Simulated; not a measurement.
# PaRh3 (AuCu3 type): response to moved atoms and strain

Aim: move atoms of PaRh3 (AuCu3 type) or strain its cell, and read the forces, the stress and the rise in energy.

Method: DFT PBEsol, scalar-relativistic, plane waves, PAW.

3 further runs of the same task are left out: 3 set aside as unsound or not needed.

## 1. The structure to begin with

The structure is cubic, space group Pm-3m (No. 221). Conventional cell: a = 3.999 Å, b = 3.999 Å, c = 3.999 Å, α = 90.00°, β = 90.00°, γ = 90.00°. Pa (site symmetry m-3m) has 12 Rh at 2.83 Å as nearest neighbours. Rh (site symmetry 4/mmm) is surrounded by 4 Pa at 2.83 Å and 8 Rh at 2.83 Å.

As a file:

```
Pa Rh
1.0
     3.99885    0.00000    0.00000
     0.00000    3.99885    0.00000
     0.00000    0.00000    3.99885
Pa Rh
1 3
Direct
  0.00000 0.00000 0.00000
  0.00000 0.50000 0.50000
  0.50000 0.50000 0.00000
  0.50000 0.00000 0.50000
```

An earlier run at PBEsol left this cell at 15.986 Å³/atom and 0.01 GPa (8×8×8 mesh).

The changes: atom 1 (Pa) moved 0.02 Å along z; strain e1 = -0.01, atoms carried along.

## 2. Atom 1 (Pa) moved 0.02 Å along z

input.yaml reads:

```yaml
crystal:
  lattice:
    - [3.998851705, 0.0, 0.0]
    - [0.0, 3.998851705, 0.0]
    - [0.0, 0.0, 3.998851705]
  atoms:
    - { symbol: Pa, position: [0.0, 0.0, 0.0050014358], spin: 0.05 }
    - { symbol: Rh, position: [0.0, 0.5, 0.5] }
    - { symbol: Rh, position: [0.5, 0.5, 0.0] }
    - { symbol: Rh, position: [0.5, 0.0, 0.5] }
basis:
  ecutwfc: 420
  ecutrho_ratio: 4
kpoints:
  mp_grid: { grid: [8, 8, 8] }
hamiltonian:
  xc: pbesol
scf:
  occupations: { method: gaussian, width: 0.05 }
  lower_state_search: "off"
output:
  forces: true
  stress: true
  eigenvalues: true
  populations: true
magnetization:
  spin_polarized: true
checkpoint:
  read: start.run
  write: ck
  compress: false
  write_wavefunctions: false
  write_every: 100000
```

start.run holds the converged state of the cell before the atoms were moved.

The runs that follow: Strain e1 = -0.01, atoms carried along.

**Question.** What will these runs give? Wanted: for each run, change; change of free energy; largest force; largest change of stress.

The runs gave:

| change | change of free energy (meV/atom) | largest force (eV/Å) | largest change of stress (GPa) |
| --- | --- | --- | --- |
| atom 1 (Pa) moved 0.02 Å along z | 0.42 | 0.169 | 0.03 |
| strain e1 = -0.01, atoms carried along | 1.85 | 0.000 | 3.73 |

Moving atom 1 by 0.02 Å meets a restoring force of 0.169 eV/Å along the move, a force constant of about 8.5 eV/Å². The strain e1 = -0.01 changes that stress component by +3.73 GPa (compression positive), a ratio of 373 GPa; that is a secant over a finite strain with the atoms carried along, not the elastic constant. No change lowers the energy by more than 0.5 meV/atom; other distortions weren't tried. Spin–orbit coupling is left out, though the cell holds Pa; in elements this heavy it can shift levels and gaps by tenths of an eV. A run loses the moments it was seeded with; other starts can end magnetic.

Run times: 3 timed runs behind this (inputs of 4 atoms) needed 16 to 24 s of wall time each, on 4 threads (processor not recorded). The program was a development build.
